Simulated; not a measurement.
# SrNi2As2: relaxation and properties, part 2 of 4

Aim: for SrNi2As2, relax cell and atoms and see whether it has a gap, which orbitals make up the states near it and how charge is shared.

DFT r2SCAN, scalar-relativistic, plane waves, PAW. Earlier steps stand in the parts before.

**3. Rough relaxation on the coarse mesh**

The input, input.yaml:

```yaml
crystal:
  lattice:
    - [-2.0687, 2.0687, 5.094]
    - [2.0687, -2.0687, 5.094]
    - [2.0687, 2.0687, -5.094]
  atoms:
    - { symbol: Sr, position: [0.0, 0.0, 0.0] }
    - { symbol: Ni, position: [0.25, 0.75, 0.5] }
    - { symbol: Ni, position: [0.75, 0.25, 0.5] }
    - { symbol: As, position: [0.62973143, 0.62973143, 0.0] }
    - { symbol: As, position: [0.37026857, 0.37026857, 0.0] }
basis:
  ecutwfc: 500
kpoints:
  mp_grid: { grid: [6, 6, 6] }
hamiltonian:
  xc: r2scan
scf:
  occupations: { method: gaussian, width: 0.1 }
output:
  forces: true
  stress: true
  eigenvalues: true
relax:
  adjacent_minimum: "off"
  f_tol: 0.05
  max_steps: 80
  cell: { stress_tol: 0.5 }
```

Started as:

```sh
$ dft run input.yaml --threads 2 --pin off --max-ram 5120MiB --backend cpu --events-out ev --progress --plain --runs-dir out
```

Output:

```text
Warning: RAYON_NUM_THREADS=2 ignored (pool sized by the plan → 2); use --threads N
basis.fft_grid_basis auto: the FFT boxes are laid along the combinations [[1, 0, 1], [0, 1, 1], [0, 0, 1]] of the cell's own vectors, 4.137, 4.137 and 5.874 Å long. The dense box has 32×32×45 points. Along the cell's own vectors, as sized, it would have 45×45×45, 1.98 times as many. Of the 16 symmetry operations that the crystal satisfies within crystal.symmetry.tolerance (time reversal apart; of a slab, those that keep its plane) the dense box along the cell's own vectors carries 16, and the one as laid loses 12 of those. basis.fft_grid_basis: typed keeps the cell's own vectors: state it where this run's energies or levels are differenced outside the engine with another run's, or held beside a run that keeps those vectors.
Engine: dft, x86_64-unknown-linux-gnu
Pseudopotentials: kind: paw
Pseudopotential: Sr, paw, valence charge 10, recommended cutoff 500 eV (meta_gga), Sr.paw
Pseudopotential: Ni, paw, valence charge 18, recommended cutoff 500 eV (meta_gga), Ni.paw
Pseudopotential: As, paw, valence charge 15, recommended cutoff 500 eV (meta_gga), As.paw
Functional definition: r2SCAN
  parameter k0 = 0.174
  parameter k1 = 0.065
  parameter a1 = 4.9479
  exchange = r2scan_x(k0 = k0, k1 = k1, a1 = a1)
  correlation = r2scan_c
Crystal: 5 atoms, lattice volume = 87.199 Å³
Basis set: ecut = 500 eV, 2211 PW (Γ), FFT grids on a1+a3, a2+a3, a3, exchange–correlation on 128×128×180 points (64 copies of the dense FFT grid, shifted against one another)
Bands: 46, of which v1, the nominal top of the filled ones, is band 38 counted from 1 (37 counted from 0)
Symmetry: 16 space group operations
Space group: I4/mmm (ITA 139), of the structure as read, at distance tolerance 4.4e-5 Å
k-points: 30 of 216
Non-local potential: Sr, projectors of the file, l = 0: 3, l = 1: 2, l = 2: 2
Non-local potential: Ni, projectors of the file, l = 0: 3, l = 1: 2, l = 2: 3, l = 3: 1
Non-local potential: As, projectors of the file, l = 0: 2, l = 1: 2, l = 2: 3, l = 3: 1
PAW form: soft (Blöchl's): semilocal exchange-correlation on the pseudo side does not see the compensation charge
PAW frozen core: Sr, regenerated for the run's functional (the file was generated under x = pbe(κ = 0.804, μ = 0.2195149727645171), c = pbe(β = 0.06672455060314922))
PAW frozen core: Ni, regenerated for the run's functional (the file was generated under x = pbe(κ = 0.804, μ = 0.2195149727645171), c = pbe(β = 0.06672455060314922))
PAW frozen core: As, regenerated for the run's functional (the file was generated under x = pbe(κ = 0.804, μ = 0.2195149727645171), c = pbe(β = 0.06672455060314922))
PAW one-centre angular grid: Sr, 302 points (default); XC on 160 Gauss nodes
PAW one-centre angular grid: Ni, 590 points (default); XC on 160 Gauss nodes
PAW one-centre angular grid: As, 590 points (default); XC on 160 Gauss nodes
Initial density: superposition of atomic densities (neutral atoms: chi_scale 0, normalization atom), corrected by the library's trained network
Initial wavefunctions: pseudopotential atomic-orbital guess
Functional: x = r2scan, c = r2scan; τ floored in thin density (d = 2e-4 eV/Å³)
SCF iter   1: F=—  HF=-24978.240094 eV  |F-HF|=—  |Δ(HF+E_count)|=         —  Δρ=3.16e-2  dr2=7.84e-1  dr2_τ=1.05e-1  ethr=1.77e-3  ⟨swp⟩=7.4  Hψ=5840  notcnv=0  defer=12
preconditioner: auto → Kerker (q_TF=auto, 2.666 Å⁻¹)  [metal: Δε(μ)=0.009 eV  Ē_g=10.021 eV  σ=0.100 eV  W_gap=0.05  n_scr=32 (ndim 8)  ℏωp=24.5 eV  f_vac=0.000  D(μ)=3.75/eV (n_scr^D=32)]
SCF iter   2: F=—  HF=-24978.460032 eV  |F-HF|=—  |Δ(HF+E_count)|=   2.20e-1  Δρ=3.18e-2  dr2=5.46e-1  dr2_τ=4.87e-3  ethr=1.03e-3  ⟨swp⟩=3.0  Hψ=2287  notcnv=0  defer=76
SCF iter   3: F=—  HF=-24978.384842 eV  |F-HF|=—  |Δ(HF+E_count)|=   7.52e-2  Δρ=7.36e-3  dr2=5.91e-2  dr2_τ=1.81e-4  ethr=7.18e-4  ⟨swp⟩=2.3  Hψ=1819  notcnv=0  defer=76
SCF iter   4: F=—  HF=-24978.376152 eV  |F-HF|=—  |Δ(HF+E_count)|=   8.69e-3  Δρ=2.43e-3  dr2=6.04e-3  dr2_τ=8.38e-5  ethr=7.77e-5  ⟨swp⟩=1.1  Hψ=1622  notcnv=0  defer=75
SCF iter   5: F=—  HF=-24978.375820 eV  |F-HF|=—  |Δ(HF+E_count)|=   3.32e-4  Δρ=1.58e-3  dr2=2.46e-3  dr2_τ=3.29e-5  ethr=7.94e-6  ⟨swp⟩=2.0  Hψ=2206  notcnv=0  defer=75
SCF iter   6: F=—  HF=-24978.375447 eV  |F-HF|=—  |Δ(HF+E_count)|=   3.73e-4  Δρ=7.79e-4  dr2=4.53e-4  dr2_τ=3.19e-6  ethr=3.24e-6  ⟨swp⟩=2.0  Hψ=1860  notcnv=0  defer=75
SCF iter   7: F=—  HF=-24978.375448 eV  |F-HF|=—  |Δ(HF+E_count)|=   4.73e-7  Δρ=3.26e-4  dr2=6.95e-5  dr2_τ=3.34e-7  ethr=5.96e-7  ⟨swp⟩=1.8  Hψ=1688  notcnv=0  defer=75
SCF iter   8: F=—  HF=-24978.375432 eV  |F-HF|=—  |Δ(HF+E_count)|=   1.54e-5  Δρ=1.36e-4  dr2=1.03e-5  dr2_τ=3.33e-8  ethr=9.15e-8  ⟨swp⟩=2.7  Hψ=2110  notcnv=0  defer=75
SCF iter   9: F=—  HF=-24978.375432 eV  |F-HF|=—  |Δ(HF+E_count)|=   1.19e-7  Δρ=5.81e-5  dr2=1.82e-6  dr2_τ=1.90e-8  ethr=1.36e-8  ⟨swp⟩=1.0  Hψ=1306  notcnv=0  defer=75
SCF iter  10: F=—  HF=-24978.375432 eV  |F-HF|=—  |Δ(HF+E_count)|=   1.98e-8  Δρ=8.14e-6  dr2=1.02e-7  dr2_τ=4.69e-10  ethr=2.40e-9  ⟨swp⟩=2.0  Hψ=1600  notcnv=0  defer=75
SCF iter  11: F=—  HF=-24978.375432 eV  |F-HF|=—  |Δ(HF+E_count)|=   1.09e-8  Δρ=1.55e-5  dr2=1.37e-7  dr2_τ=5.52e-10  ethr=1.32e-10  ⟨swp⟩=11.3  Hψ=6469  notcnv=0
SCF iter  12: F=-24978.375432 eV  HF=-24978.375432 eV  |F-HF|=6.05e-9  |Δ(HF+E_count)|=   1.77e-8  Δρ=2.85e-6  dr2=7.94e-9  dr2_τ=3.26e-11  ethr=1.32e-10  ⟨swp⟩=3.0  Hψ=5156  notcnv=0
SCF 1 converged in 12 iterations: F = -24978.375432 eV  dr2 = 7.94e-9
relax step   1: F+E_penalty+E_count = -24978.37543241 eV  Δ(F+E_penalty+E_count) = +0.000e0 eV  max|allowed force component| = 8.311e-1 eV/Å  Δτ_max = 0.0000 Å  P = -1.197 GPa  Ω = 87.199 Å³  (12 SCF iters, dr2 threshold 1.00e-7 eV, accepted)
Crystal: 5 atoms, lattice volume = 87.832 Å³
Basis set: ecut = 500 eV, 2251 PW (Γ), FFT grids on a1+a3, a2+a3, a3, exchange–correlation on 128×128×180 points (64 copies of the dense FFT grid, shifted against one another)
Initial density: handed on by an earlier stage of this run
Initial wavefunctions: those handed on with the density
iter 1 solved again at ethr=1.07e-5 eV; its pass at ethr=3.10e-3 eV (dr2=8.13e-3 eV) is discarded
SCF iter   1: F=—  HF=-24978.417161 eV  |F-HF|=—  |Δ(HF+E_count)|=         —  Δρ=4.89e-3  dr2=1.14e-2  dr2_τ=1.04e-2  ethr=1.07e-5  ⟨swp⟩=2.0  Hψ=6199  notcnv=0
eigensolver tolerance schedule calibrated: the retry pair's looser diagonalisation under-reported the residual by θ = 0.29 (0.12/decade); ethr = c·dr2/N_el runs at the constant in force after the calibration composes with the one it found (an armed cap, an earlier calibration), c = 7.3e-2
preconditioner: auto → Kerker (q_TF=auto, 2.663 Å⁻¹)  [metal: Δε(μ)=0.001 eV  Ē_g=9.879 eV  σ=0.100 eV  W_gap=0.01  n_scr=32 (ndim 8)  ℏωp=24.4 eV  f_vac=0.001  D(μ)=4.57/eV (n_scr^D=36)]
SCF iter   2: F=—  HF=-24978.433297 eV  |F-HF|=—  |Δ(HF+E_count)|=   1.61e-2  Δρ=4.09e-3  dr2=9.01e-3  dr2_τ=8.85e-5  ethr=1.07e-5  ⟨swp⟩=2.0  Hψ=2060  notcnv=0
SCF iter   3: F=—  HF=-24978.432540 eV  |F-HF|=—  |Δ(HF+E_count)|=   7.57e-4  Δρ=2.32e-3  dr2=2.40e-3  dr2_τ=3.40e-5  ethr=8.67e-6  ⟨swp⟩=2.0  Hψ=1799  notcnv=0
SCF iter   4: F=—  HF=-24978.432591 eV  |F-HF|=—  |Δ(HF+E_count)|=   5.12e-5  Δρ=6.11e-4  dr2=2.46e-4  dr2_τ=6.99e-6  ethr=2.32e-6  ⟨swp⟩=2.0  Hψ=1778  notcnv=0
SCF iter   5: F=—  HF=-24978.432623 eV  |F-HF|=—  |Δ(HF+E_count)|=   3.13e-5  Δρ=2.14e-4  dr2=7.13e-5  dr2_τ=6.16e-7  ethr=2.37e-7  ⟨swp⟩=2.3  Hψ=2042  notcnv=0
SCF iter   6: F=—  HF=-24978.432617 eV  |F-HF|=—  |Δ(HF+E_count)|=   5.09e-6  Δρ=8.65e-5  dr2=1.13e-5  dr2_τ=1.16e-7  ethr=6.86e-8  ⟨swp⟩=2.7  Hψ=2300  notcnv=0
SCF iter   7: F=—  HF=-24978.432616 eV  |F-HF|=—  |Δ(HF+E_count)|=   1.39e-6  Δρ=3.91e-5  dr2=1.40e-6  dr2_τ=2.97e-8  ethr=1.08e-8  ⟨swp⟩=2.0  Hψ=1978  notcnv=0
SCF iter   8: F=-24978.432616 eV  HF=-24978.432616 eV  |F-HF|=2.91e-7  |Δ(HF+E_count)|=   2.49e-8  Δρ=2.66e-5  dr2=4.76e-7  dr2_τ=2.61e-9  ethr=4.82e-10  ⟨swp⟩=7.1  Hψ=6890  notcnv=0
SCF 2 converged in 8 iterations: F = -24978.432616 eV  dr2 = 4.76e-7
relax step   2: F+E_penalty+E_count = -24978.43261575 eV  Δ(F+E_penalty+E_count) = -5.718e-2 eV  max|allowed force component| = 4.398e-1 eV/Å  Δτ_max = 0.0501 Å  P = -0.940 GPa  Ω = 87.832 Å³  energy of the carried Pulay correction = -3.100e-4 eV  (8 SCF iters, dr2 threshold 5.00e-7 eV, accepted)
Crystal: 5 atoms, lattice volume = 87.681 Å³
Basis set: ecut = 500 eV, 2235 PW (Γ), FFT grids on a1+a3, a2+a3, a3, exchange–correlation on 128×128×180 points (64 copies of the dense FFT grid, shifted against one another)
iter 1 solved again at ethr=2.80e-5 eV; its pass at ethr=3.10e-3 eV (dr2=2.13e-2 eV) is discarded
SCF iter   1: F=—  HF=-24978.445368 eV  |F-HF|=—  |Δ(HF+E_count)|=         —  Δρ=6.79e-3  dr2=2.69e-2  dr2_τ=1.31e-2  ethr=2.80e-5  ⟨swp⟩=2.0  Hψ=6325  notcnv=0
eigensolver tolerance schedule calibrated: the retry pair's looser diagonalisation under-reported the residual by θ = 0.21 (0.10/decade); ethr = c·dr2/N_el runs at the constant in force after the calibration composes with the one it found (an armed cap, an earlier calibration), c = 9.6e-2
preconditioner: auto → Kerker (q_TF=auto, 2.664 Å⁻¹)  [metal: Δε(μ)=0.031 eV  Ē_g=9.941 eV  σ=0.100 eV  W_gap=0.17  n_scr=32 (ndim 8)  ℏωp=24.4 eV  f_vac=0.002  D(μ)=5.30/eV (n_scr^D=52)]
SCF iter   2: F=—  HF=-24978.466948 eV  |F-HF|=—  |Δ(HF+E_count)|=   2.16e-2  Δρ=6.70e-3  dr2=2.50e-2  dr2_τ=1.73e-4  ethr=2.80e-5  ⟨swp⟩=2.0  Hψ=2684  notcnv=0
SCF iter   3: F=—  HF=-24978.463997 eV  |F-HF|=—  |Δ(HF+E_count)|=   2.95e-3  Δρ=2.55e-3  dr2=3.55e-3  dr2_τ=4.22e-5  ethr=2.80e-5  ⟨swp⟩=2.0  Hψ=1867  notcnv=0
SCF iter   4: F=—  HF=-24978.464045 eV  |F-HF|=—  |Δ(HF+E_count)|=   4.78e-5  Δρ=6.01e-4  dr2=3.05e-4  dr2_τ=3.74e-6  ethr=4.46e-6  ⟨swp⟩=2.0  Hψ=1734  notcnv=0
SCF iter   5: F=—  HF=-24978.464058 eV  |F-HF|=—  |Δ(HF+E_count)|=   1.34e-5  Δρ=3.56e-4  dr2=1.52e-4  dr2_τ=5.82e-7  ethr=3.84e-7  ⟨swp⟩=2.1  Hψ=1805  notcnv=0
SCF iter   6: F=—  HF=-24978.464045 eV  |F-HF|=—  |Δ(HF+E_count)|=   1.33e-5  Δρ=9.87e-5  dr2=1.22e-5  dr2_τ=1.38e-7  ethr=1.91e-7  ⟨swp⟩=2.2  Hψ=1734  notcnv=0
SCF iter   7: F=—  HF=-24978.464044 eV  |F-HF|=—  |Δ(HF+E_count)|=   9.43e-7  Δρ=6.27e-5  dr2=3.27e-6  dr2_τ=2.86e-8  ethr=1.53e-8  ⟨swp⟩=2.0  Hψ=2337  notcnv=0
SCF iter   8: F=—  HF=-24978.464044 eV  |F-HF|=—  |Δ(HF+E_count)|=   6.24e-7  Δρ=3.07e-5  dr2=9.08e-7  dr2_τ=5.08e-9  ethr=4.11e-9  ⟨swp⟩=2.0  Hψ=2349  notcnv=0
SCF iter   9: F=-24978.464044 eV  HF=-24978.464044 eV  |F-HF|=6.40e-8  |Δ(HF+E_count)|=   3.74e-8  Δρ=1.04e-5  dr2=9.10e-8  dr2_τ=6.89e-10  ethr=6.29e-10  ⟨swp⟩=6.5  Hψ=5994  notcnv=0
SCF 3 converged in 9 iterations: F = -24978.464044 eV  dr2 = 9.10e-8
relax step   3: F+E_penalty+E_count = -24978.46404352 eV  Δ(F+E_penalty+E_count) = -3.143e-2 eV  max|allowed force component| = 1.040e-1 eV/Å  Δτ_max = 0.0515 Å  P = +0.785 GPa  Ω = 87.681 Å³  energy of the carried Pulay correction = -2.360e-4 eV  (9 SCF iters, dr2 threshold 5.00e-7 eV, accepted)
[... 14 lines left out ...]
relax step   4: F+E_penalty+E_count = -24978.48226787 eV  Δ(F+E_penalty+E_count) = -1.822e-2 eV  max|allowed force component| = 6.720e-2 eV/Å  Δτ_max = 0.0491 Å  P = +0.326 GPa  Ω = 89.726 Å³  energy of the carried Pulay correction = -1.225e-3 eV  (9 SCF iters, dr2 threshold 5.00e-7 eV, accepted)
[... 14 lines left out ...]
relax step   5: F+E_penalty+E_count = -24978.48533514 eV  Δ(F+E_penalty+E_count) = -3.067e-3 eV  max|allowed force component| = 6.560e-2 eV/Å  Δτ_max = 0.0082 Å  P = -0.048 GPa  Ω = 90.609 Å³  energy of the carried Pulay correction = -1.645e-3 eV  (9 SCF iters, dr2 threshold 5.00e-7 eV, accepted)
[... 12 lines left out ...]
relax step   6: F+E_penalty+E_count = -24978.48625993 eV  Δ(F+E_penalty+E_count) = -9.248e-4 eV  max|allowed force component| = 1.387e-2 eV/Å  Δτ_max = 0.0116 Å  P = -0.107 GPa  Ω = 90.387 Å³  energy of the carried Pulay correction = -1.539e-3 eV  (7 SCF iters, dr2 threshold 2.69e-7 eV, accepted)
Basis set: ecut = 500 eV, 2315 PW (Γ), FFT grids on a1+a3, a2+a3, a3, exchange–correlation on 120×120×180 points (64 copies of the dense FFT grid, shifted against one another)
Initial wavefunctions: pseudopotential atomic-orbital guess (no wavefunctions were taken with the density)
iter 1 solved again at ethr=7.10e-6 eV; its pass at ethr=3.10e-3 eV (dr2=5.39e-3 eV) is discarded
SCF iter   1: F=—  HF=-24978.488005 eV  |F-HF|=—  |Δ(HF+E_count)|=         —  Δρ=1.73e-4  dr2=3.23e-6  dr2_τ=7.89e-6  ethr=7.10e-6  ⟨swp⟩=2.6  Hψ=8676  notcnv=0
eigensolver tolerance schedule: the retry pair's looser diagonalisation over-reported the residual by 1666.74 of it (diagonalisation noise at an unbounded share of the residual, at the tolerance the schedule requests for it); recorded, not acted on — ethr = c·dr2/N_el stays at c = 1.0e-1
preconditioner: auto → Kerker (q_TF=auto, 2.651 Å⁻¹)  [metal: Δε(μ)=0.062 eV  Ē_g=9.854 eV  σ=0.100 eV  W_gap=0.31  n_scr=32 (ndim 8)  ℏωp=24.1 eV  f_vac=0.005  D(μ)=4.15/eV (n_scr^D=32)]
SCF iter   2: F=—  HF=-24978.488097 eV  |F-HF|=—  |Δ(HF+E_count)|=   9.21e-5  Δρ=1.97e-4  dr2=2.13e-5  dr2_τ=1.88e-6  ethr=4.26e-9  ⟨swp⟩=3.4  Hψ=3614  notcnv=0
SCF iter   3: F=—  HF=-24978.488117 eV  |F-HF|=—  |Δ(HF+E_count)|=   2.00e-5  Δρ=1.22e-4  dr2=7.51e-6  dr2_τ=6.01e-7  ethr=4.26e-9  ⟨swp⟩=2.0  Hψ=2528  notcnv=0
SCF iter   4: F=—  HF=-24978.488123 eV  |F-HF|=—  |Δ(HF+E_count)|=   6.35e-6  Δρ=1.35e-5  dr2=4.81e-8  dr2_τ=1.21e-8  ethr=4.26e-9  ⟨swp⟩=2.0  Hψ=2461  notcnv=0
SCF iter   5: F=—  HF=-24978.488123 eV  |F-HF|=—  |Δ(HF+E_count)|=   1.56e-7  Δρ=1.49e-5  dr2=1.28e-7  dr2_τ=8.66e-9  ethr=6.33e-11  ⟨swp⟩=2.0  Hψ=2527  notcnv=0
SCF iter   6: F=—  HF=-24978.488123 eV  |F-HF|=—  |Δ(HF+E_count)|=   4.61e-8  Δρ=3.17e-6  dr2=6.25e-9  dr2_τ=1.23e-9  ethr=6.33e-11  ⟨swp⟩=2.0  Hψ=1800  notcnv=0
SCF iter   7: F=-24978.488123 eV  HF=-24978.488123 eV  |F-HF|=4.98e-10  |Δ(HF+E_count)|=   1.79e-8  Δρ=7.95e-7  dr2=8.20e-10  dr2_τ=8.28e-11  ethr=6.58e-12  ⟨swp⟩=4.4  Hψ=5076  notcnv=0
SCF 7 converged in 7 iterations: F = -24978.488123 eV  dr2 = 8.20e-10
relax step   7: F+E_penalty+E_count = -24978.48812344 eV  Δ(F+E_penalty+E_count) = -1.864e-3 eV  max|allowed force component| = 1.366e-2 eV/Å  Δτ_max = 0.0000 Å  P = -0.097 GPa  Ω = 90.387 Å³  stress off target by 1.17e-1 GPa  SCF on the basis re-selected at this cell (its energy is not comparable with the rows above)  (7 SCF iters)
basis re-selected at this cell: Δ(F+E_penalty+E_count) = -1.864e-3 eV, ΔP = +0.011 GPa vs the last step (what re-selecting the basis moved, of the pressure what is left beyond the Pulay correction that the steps carried, after the strain that the cell walked since its last selection, with what the two solves' SCF thresholds leave and, on support functions, any second-order correction that the steps lacked; it is no measure of the basis error at this ecutwfc). The dense FFT grid was sized anew with the basis: this SCF ran on 30×30×45 points, the steps before it on 32×32×45, so part of this shift can come from that change (see relax.cell in the input reference). This SCF's stress stands 1.17e-1 GPa from its target on what of the cell is left free (relax.cell.stress_tol is 5.00e-1 GPa) and its largest allowed force component is 1.37e-2 eV/Å (relax.f_tol is 5.00e-2 eV/Å): within both
SCF converged after 7 iterations
Free energy (F): -24978.488123 eV
Harris-Foulkes:  -24978.488123 eV  (|F-HF|=4.98e-10)
Internal energy: -24978.467378 eV  (E = F + TS)
E sigma→0 (E₀):  -24978.477751 eV
Entropy (-TS):   -0.020746 eV (-4.149 meV/atom)
Fermi energy:    12.862758 eV
--- Per-component energies (eV) ---
  E_band       = -1273.604078
  E_kinetic    = 1024.100435
  E_local      = -14094.512103  (includes V_loc(G=0)·N_el)
  E_nonlocal   = 154.756305
  E_hartree    = 6467.162381
  E_xc         = -470.735348
  E_vxc        = -582.145647  (∫ρ·V_xc dr)
  E_paw        = -9712.047483  (= ΣΔE_a)
  E_vpaw       = -745.814470  (= ΣTr[D̂ρ^β])
  E_aug_tail   = 0.000457  (compensation charges beyond the density's cutoff)
  E_vtau       = 35.684465  (kinetic-family band-sum trace: ∫τ·v_τ [+ j·A + Jᵃ·Aᵃ] dr)
  E_ewald      = -8343.531030
  E_core_change = -3.660989  (= ΣΔE_core)
  E_smearing   = -0.020746  (= −TS)
  E_closure    = -0.000000  (closes the sum)
  Σ components = -24978.488123   (vs F -24978.488123, Δ=0.00e0)
--- Forces (eV/Å), atoms counted from 1 ---
  atom   1  Sr     0.00000000     0.00000000    -0.00000000
  atom   2  Ni    -0.00000000    -0.00000000     0.00000000
  atom   3  Ni     0.00000000    -0.00000000     0.00000000
  atom   4  As     0.00000000    -0.00000000     0.01366315
  atom   5  As     0.00000000    -0.00000000    -0.01366315
  max |Σ_I F_I| component: 2.82e-18 eV/Å
--- Stress (GPa, compression-positive) ---
       -0.116791       0.000000       0.000000
        0.000000      -0.116791      -0.000000
        0.000000      -0.000000      -0.056174
  P = ⅓ Tr σ = -0.0966 GPa (-0.966 kbar)
--- Band table (eV; the first three rows and the last of 30) ---
  k-point 0: bands = ["-93.9382", "-93.9355", "-52.8997", "-52.8997", "-52.8800", "-52.8800", "-52.8709", "-52.8670", "-23.7629", "-23.6598", "-23.6480", "-23.6480", "-23.6472", "-23.6462", "-23.6462", "-23.6004", "-23.5992", "-23.5878", "-23.5847", "-5.2267", "-5.1677", "-5.1677", "-0.6330", "1.8708", "6.9415", "9.0105", "9.0105", "9.3019", "9.3019", "9.3507", "9.9101", "11.0677", "11.3299", "11.3893", "11.5563", "11.5563", "11.8601", "13.8285", "14.1472", "14.1472", "15.8513", "16.0039", "16.0849", "17.9879", "18.3471", "18.6585"]
  k-point 1: bands = ["-93.9379", "-93.9359", "-52.9003", "-52.8943", "-52.8855", "-52.8796", "-52.8704", "-52.8675", "-23.7609", "-23.6601", "-23.6482", "-23.6469", "-23.6466", "-23.6465", "-23.6457", "-23.5998", "-23.5990", "-23.5871", "-23.5851", "-5.2381", "-5.2082", "-5.2070", "-0.2418", "1.7811", "7.1834", "8.4240", "8.4749", "9.0523", "9.4389", "9.5457", "10.0808", "11.0006", "11.1994", "11.2252", "11.2670", "11.3562", "12.0791", "12.7866", "13.1124", "15.7250", "16.0112", "16.9766", "17.3730", "17.8130", "18.3299", "18.7108"]
  k-point 2: bands = ["-93.9372", "-93.9365", "-52.9015", "-52.8965", "-52.8836", "-52.8787", "-52.8693", "-52.8684", "-23.7556", "-23.6604", "-23.6485", "-23.6485", "-23.6475", "-23.6464", "-23.6449", "-23.5985", "-23.5984", "-23.5860", "-23.5822", "-5.3199", "-5.2885", "-5.1745", "0.5077", "1.6769", "6.8307", "7.1815", "8.6691", "9.1394", "9.4348", "10.0722", "10.2457", "10.7370", "10.9019", "11.0357", "11.1024", "11.1924", "12.0429", "12.0937", "12.4110", "14.0651", "16.5749", "16.9898", "17.5598", "18.3345", "18.9522", "19.1550"]
  k-point 29: bands = ["-93.9382", "-93.9355", "-52.8997", "-52.8997", "-52.8800", "-52.8800", "-52.8709", "-52.8670", "-23.7636", "-23.6599", "-23.6504", "-23.6504", "-23.6460", "-23.6437", "-23.6437", "-23.6008", "-23.5988", "-23.5874", "-23.5851", "-5.2829", "-5.1684", "-5.1684", "0.1272", "0.8025", "7.7303", "9.0312", "9.0312", "9.1950", "9.1950", "9.3614", "9.9200", "10.7824", "11.3922", "11.6812", "11.6812", "11.8601", "12.8919", "13.1588", "13.9884", "14.7816", "14.7816", "15.1598", "17.9272", "18.1263", "18.1806", "18.3360"]
--- Relaxed structure (6 steps of the walk, 6 accepted, 1 SCFs on fresh bases) ---
  F+E_penalty+E_count = -24978.48812344 eV   max|allowed force component| = 1.366e-2 eV/Å   (the final SCF, on the basis selected at the relaxed cell)
  cell:  # Å, volume = 90.3868 Å³
    - [-2.055551186122651, 2.055551186122651, 5.347964738327948]
    - [2.055551186122651, -2.055551186122651, 5.347964738327948]
    - [2.055551186122651, 2.055551186122651, -5.347964738327948]
  atoms:
    - { symbol: Sr, position: [-2.7243399701245496e-19, -2.724339970124551e-19, -6.327792860616326e-35] }
    - { symbol: Ni, position: [0.24999999999999994, 0.7500000000000001, 0.5000000000000001] }
    - { symbol: Ni, position: [0.7500000000000001, 0.24999999999999994, 0.5000000000000001] }
    - { symbol: As, position: [0.6441948813278067, 0.6441948813278067, -9.686190631868004e-35] }
    - { symbol: As, position: [0.3558051186721934, 0.3558051186721934, -3.309593017228117e-35] }
```


Relaxation path:

```csv
step,energy from step 1 (eV/cell),largest force component (eV/Å),pressure (GPa),volume (Å³)
1,0.0000,0.8311,-1.20,87.20
2,-0.0572,0.4398,-0.94,87.83
3,-0.0886,0.1040,0.79,87.68
4,-0.1068,0.0672,0.33,89.73
5,-0.1099,0.0656,-0.05,90.61
6,-0.1108,0.0139,-0.11,90.39
7,-0.1127,0.0137,-0.10,90.39
```

Step 1 is the start. Step 7 repeats the geometry before it on a plane-wave basis chosen anew for that cell, so its energy need not be comparable with the rows above.

Lengths and angles in the start's conventional setting:

|  | before | after | change |
| --- | --- | --- | --- |
| a (Å) | 4.137 | 4.111 | -0.6 % |
| b (Å) | 4.137 | 4.111 | -0.6 % |
| c (Å) | 10.188 | 10.696 | +5.0 % |
| volume (Å³/atom) | 17.44 | 18.08 | +3.7 % |
| shortest distance (Å) | 2.404 | 2.346 | -2.4 % |
| space group (0.01 Å) | I4/mmm | I4/mmm | same |

Forces and stress were held to the start's 16 operations: a distortion of lower symmetry was not tested.

[end of part 2 of 4]

Wall-clock times with 5 atoms in the input: r2SCAN single point (2 runs), 52 s to 8.2 min each; r2SCAN cell relaxation (2 runs), 4.5 to 19 min each. They ran on 2 threads of Intel Xeon at 2.5 GHz (Skylake/Cascade Lake). Each time covers all that its run computed. The hosts were shared, and the program was a development build.
